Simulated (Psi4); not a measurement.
**CuCl (cuprous chloride) at HSE06/cc-pVTZ**

Aim: the vertical singlet–triplet gap of CuCl (cuprous chloride) at HSE06/cc-pVTZ, from 2 runs. 

The results are computed with Psi4 1.11.

4 further runs of the same task are left out: 3 that didn't finish, 1 set aside as unsound or not needed.

### 1 The system as given

CuCl has 2 atoms, charge 0, and is taken as a singlet. SMILES: `[Cl][Cu]`. Geometry: relaxed at PBE0-D4/def2-TZVP.

Bond lengths: Cl1–Cu2 2.076 Å.

### 2 The energy at HSE06/cc-pVTZ

Input file clcu.py:

```python
import psi4

psi4.set_memory(1600000000)
psi4.set_num_threads(1)
psi4.set_output_file('output.dat', False)

mol = psi4.geometry("""
0 1
Cl     0.898300    -0.345200     0.446400
Cu    -0.868800     0.285000    -0.442400
symmetry c1
""")

options = {'basis': 'cc-pVTZ', 'puream': True, 'e_convergence': 1e-09, 'd_convergence': 1e-08, 'scf_type': 'pk', 'dft_radial_points': 99, 'dft_spherical_points': 590}
psi4.set_options(options)

E, wfn = psi4.energy("hse06", molecule=mol, return_wfn=True)
print(f'hse06 energy: {E:.10f} Eh')
```

The run is started by

```console
$ python clcu.py
```

output.dat:

```text
Psi4 1.11 release

   => Loading Basis Set <=

    Name: CC-PVTZ
    Role: ORBITAL
    Keyword: BASIS

         ---------------------------------------------------------
                                   SCF
                              RKS Reference
                        1 Threads,   1525 MiB Core
         ---------------------------------------------------------

  ==> Geometry <==

    Molecular point group: c1
    Full point group: C_inf_v

    Geometry (in Angstrom), charge = 0, multiplicity = 1:

       Center              X                  Y                   Z               Mass
    ------------   -----------------  -----------------  -----------------  -----------------
         CL          -0.000000000000     0.000000000000     1.334460353147    34.968852682000
         CU           0.000000000000    -0.000000000000    -0.741535766791    62.929597720000

  Running in c1 symmetry.

  Rotational constants: A = ************  B =      0.17401  C =      0.17401 [cm^-1]
  Rotational constants: A = ************  B =   5216.79298  C =   5216.79298 [MHz]
  Nuclear repulsion =  125.667077291083629

  Charge       = 0
  Multiplicity = 1
  Electrons    = 46
  Nalpha       = 23
  Nbeta        = 23

  ==> Algorithm <==

  SCF Algorithm Type is PK.
  DIIS enabled.
  MOM disabled.
  Fractional occupation disabled.
  Guess Type is SAD.
  Energy threshold   = 1.00e-09
  Density threshold  = 1.00e-08
  Integral threshold = 1.00e-12

  ==> Primary Basis <==

  Basis Set: CC-PVTZ
    Blend: CC-PVTZ
    Number of shells: 32
    Number of basis functions: 102
    Number of Cartesian functions: 123
    Spherical Harmonics?: true
    Max angular momentum: 4

  ==> DFT Potential <==

   => LibXC <=

    Version 7.1.2

   => Composite Functional: HSE06 <=

    HSE06 Hyb-GGA Exchange-Correlation Functional

    Deriv               =              1
    GGA                 =           TRUE
    Meta                =          FALSE

    Exchange Hybrid     =           TRUE
    MP2 Hybrid          =          FALSE

   => Exchange Functionals <=

    1.0000   short-range part of the PBE (default w=0 gives PBEh) [omega = 0.1100]
    -0.2500   short-range part of the PBE (default w=0 gives PBEh) [omega = 0.1100]

   => Exact (HF) Exchange <=

    -0.2500            HF,LR [omega = 0.1100]
    0.2500               HF

   => Correlation Functionals <=

    1.0000   Perdew, Burke & Ernzerhof

   => LibXC Density Thresholds  <==

    XC_HYB_GGA_XC_HSE06:  1.00E-15

   => Molecular Quadrature <=

    Radial Scheme          =       TREUTLER
    Pruning Scheme         =           NONE
    Nuclear Scheme         =       TREUTLER

    Blocking Scheme        =         OCTREE
    BS radius alpha        =              1
    Pruning alpha          =              1
    Radial Points          =             99
    Spherical Points       =            590
    Total Points           =         111073
    Total Blocks           =            969
    Max Points             =            256
    Max Functions          =            102
    Weights Tolerance      =       1.00E-15

  ==> Integral Setup <==

  Using in-core PK algorithm.
   Calculation information:
      Number of atoms:                   2
      Number of AO shells:              32
      Number of primitives:            276
      Number of atomic orbitals:       123
      Number of basis functions:       102

      Integral cutoff                 1.00e-12
      Number of threads:                 1

  Performing in-core PK
  Using 41398893 doubles for integral storage.
  We computed 139619 shell quartets total.
  Whereas there are 139656 unique shell quartets.

  Computing range-separated integrals for PK
  We computed 139619 wK shell quartets total.
  Whereas there are 139656 wK unique shell quartets.

  ==> DiskJK: Disk-Based J/K Matrices <==

    J tasked:                  Yes
    K tasked:                  Yes
    wK tasked:                 Yes
    Omega:               1.100E-01
    Memory [MiB]:              873
    Schwarz Cutoff:          1E-12

  Cached 100.0% of DFT collocation blocks in 0.265 [GiB].

  Minimum eigenvalue in the overlap matrix is 6.3358451010E-04.
  Reciprocal condition number of the overlap matrix is 1.4857237239E-04.
    Using symmetric orthogonalization.

  ==> Pre-Iterations <==

  SCF Guess: Superposition of Atomic Densities via on-the-fly atomic UHF (no occupation information).

   -------------------------
    Irrep   Nso     Nmo
   -------------------------
     A        102     102
   -------------------------
    Total     102     102
   -------------------------

  ==> Iterations <==

                        Total Energy        Delta E     RMS |[F,P]|

   @RKS iter SAD: -2098.03291919885896   -2.09803e+03   0.00000e+00
   @RKS iter   1: -2096.99519391145532    1.03773e+00   4.62198e-02 DIIS/ADIIS
   @RKS iter   2: -2057.55425402588116    3.94409e+01   9.16145e-02 DIIS/ADIIS
   @RKS iter   3: -2099.19336617839826   -4.16391e+01   3.10554e-02 DIIS/ADIIS
   @RKS iter   4: -2100.39915178320007   -1.20579e+00   4.74724e-03 DIIS/ADIIS
   @RKS iter   5: -2100.41745160238042   -1.82998e-02   2.45185e-03 DIIS/ADIIS
   @RKS iter   6: -2100.44758736568838   -3.01358e-02   5.34407e-04 DIIS/ADIIS
   @RKS iter   7: -2100.44879551044824   -1.20814e-03   8.90703e-05 DIIS
   @RKS iter   8: -2100.44883462351254   -3.91131e-05   2.03057e-05 DIIS
   @RKS iter   9: -2100.44883704298900   -2.41948e-06   3.98634e-06 DIIS
   @RKS iter  10: -2100.44883714021807   -9.72291e-08   1.43441e-06 DIIS
   @RKS iter  11: -2100.44883714587422   -5.65615e-09   1.44758e-07 DIIS
   @RKS iter  12: -2100.44883714592652   -5.22959e-11   6.11000e-08 DIIS
   @RKS iter  13: -2100.44883714593425   -7.73070e-12   1.64590e-08 DIIS
   @RKS iter  14: -2100.44883714593561   -1.36424e-12   7.61641e-10 DIIS
  Energy and wave function converged.

  ==> Post-Iterations <==

   Electrons on quadrature grid:
      Ntotal   =   45.9999995757 ; deviation = -4.243e-07

    Orbital Energies [Eh]
    ---------------------

    Doubly Occupied:

       1A   -323.327150     2A   -101.670014     3A    -38.915368
       4A    -34.075179     5A    -34.075179     6A    -34.074942
       7A     -9.465561     8A     -7.196245     9A     -7.191939
      10A     -7.191939    11A     -4.356841    12A     -2.836786
      13A     -2.831448    14A     -2.831448    15A     -0.761828
      16A     -0.356824    17A     -0.326017    18A     -0.326017
      19A     -0.301350    20A     -0.301350    21A     -0.268890
      22A     -0.259382    23A     -0.259382

    Virtual:

      24A     -0.121609    25A     -0.005749    26A     -0.005749
      27A      0.047043    28A      0.065804    29A      0.162865
      30A      0.162865    31A      0.238115    32A      0.334569
      33A      0.389794    34A      0.389794    35A      0.397020
      36A      0.397020    37A      0.412080    38A      0.412080
      39A      0.489146    40A      0.535821    41A      0.535821
      42A      0.602014    43A      0.641547    44A      0.704548
      45A      0.704548    46A      0.915833    47A      0.915833
      48A      0.916258    49A      1.115832    50A      1.904623
      51A      1.918723    52A      1.918723    53A      1.949874
      54A      1.949874    55A      2.029647    56A      2.029647
      57A      2.039012    58A      2.039012    59A      2.127283
      60A      2.127283    61A      2.131017    62A      2.131017
      63A      2.166970    64A      2.280930    65A      2.280930
      66A      2.304152    67A      2.310577    68A      2.310577
      69A      2.861556    70A      3.573578    71A      3.573578
      72A      3.574773    73A      3.574773    74A      3.656548
      75A      3.656548    76A      3.662386    77A      3.967396
      78A      4.242711    79A      4.242711    80A      4.568060
      81A      4.852607    82A      7.847936    83A      7.847937
      84A      7.903776    85A      7.903776    86A      8.231545
      87A     13.609891    88A     13.609891    89A     13.610142
      90A     13.610148    91A     13.632148    92A     13.632148
      93A     13.732016    94A     13.836369    95A     13.836369
      96A     13.837460    97A     13.837465    98A     13.839919
      99A     13.839919   100A     13.841717   101A     13.841953
     102A     13.841963

    Final Occupation by Irrep:
              A
    DOCC [    23 ]
    NA   [    23 ]
    NB   [    23 ]

  @RKS Final Energy: -2100.44883714593561

   => Energetics <=

    Nuclear Repulsion Energy =            125.6670772910836291
    One-Electron Energy =               -3174.5220126427539071
    Two-Electron Energy =                1020.9454442007713624
    DFT Exchange-Correlation Energy =     -72.5393459950369817
    Empirical Dispersion Energy =           0.0000000000000000
    VV10 Nonlocal Energy =                  0.0000000000000000
    Total Energy =                      -2100.4488371459356131

Computation Completed

Properties will be evaluated at   0.000000,   0.000000,   0.000000 [a0]

Properties computed using the SCF density matrix

 Multipole Moments:

 ------------------------------------------------------------------------------------
     Multipole            Electronic (a.u.)      Nuclear  (a.u.)        Total (a.u.)
 ------------------------------------------------------------------------------------

 L = 1.  Multiply by 2.5417464519 to convert [e a0] to [Debye]
 Dipole X            :         -0.0000000           -0.0000000           -0.0000000
 Dipole Y            :         -0.0000000            0.0000000           -0.0000000
 Dipole Z            :         -4.2454227            2.2323122           -2.0131104
 Magnitude           :                                                    2.0131104

 ------------------------------------------------------------------------------------

	total time  =        288 seconds =       4.80 minutes
```

The script printed:

```text
hse06 energy: -2100.4488371459 Eh
```

Run time: 4.8 min. Hardware: 1 thread of Intel Xeon Platinum 8488C (Sapphire Rapids), shared host; peak memory 1.8 GiB.

(Part 1 of 2 ends here.)
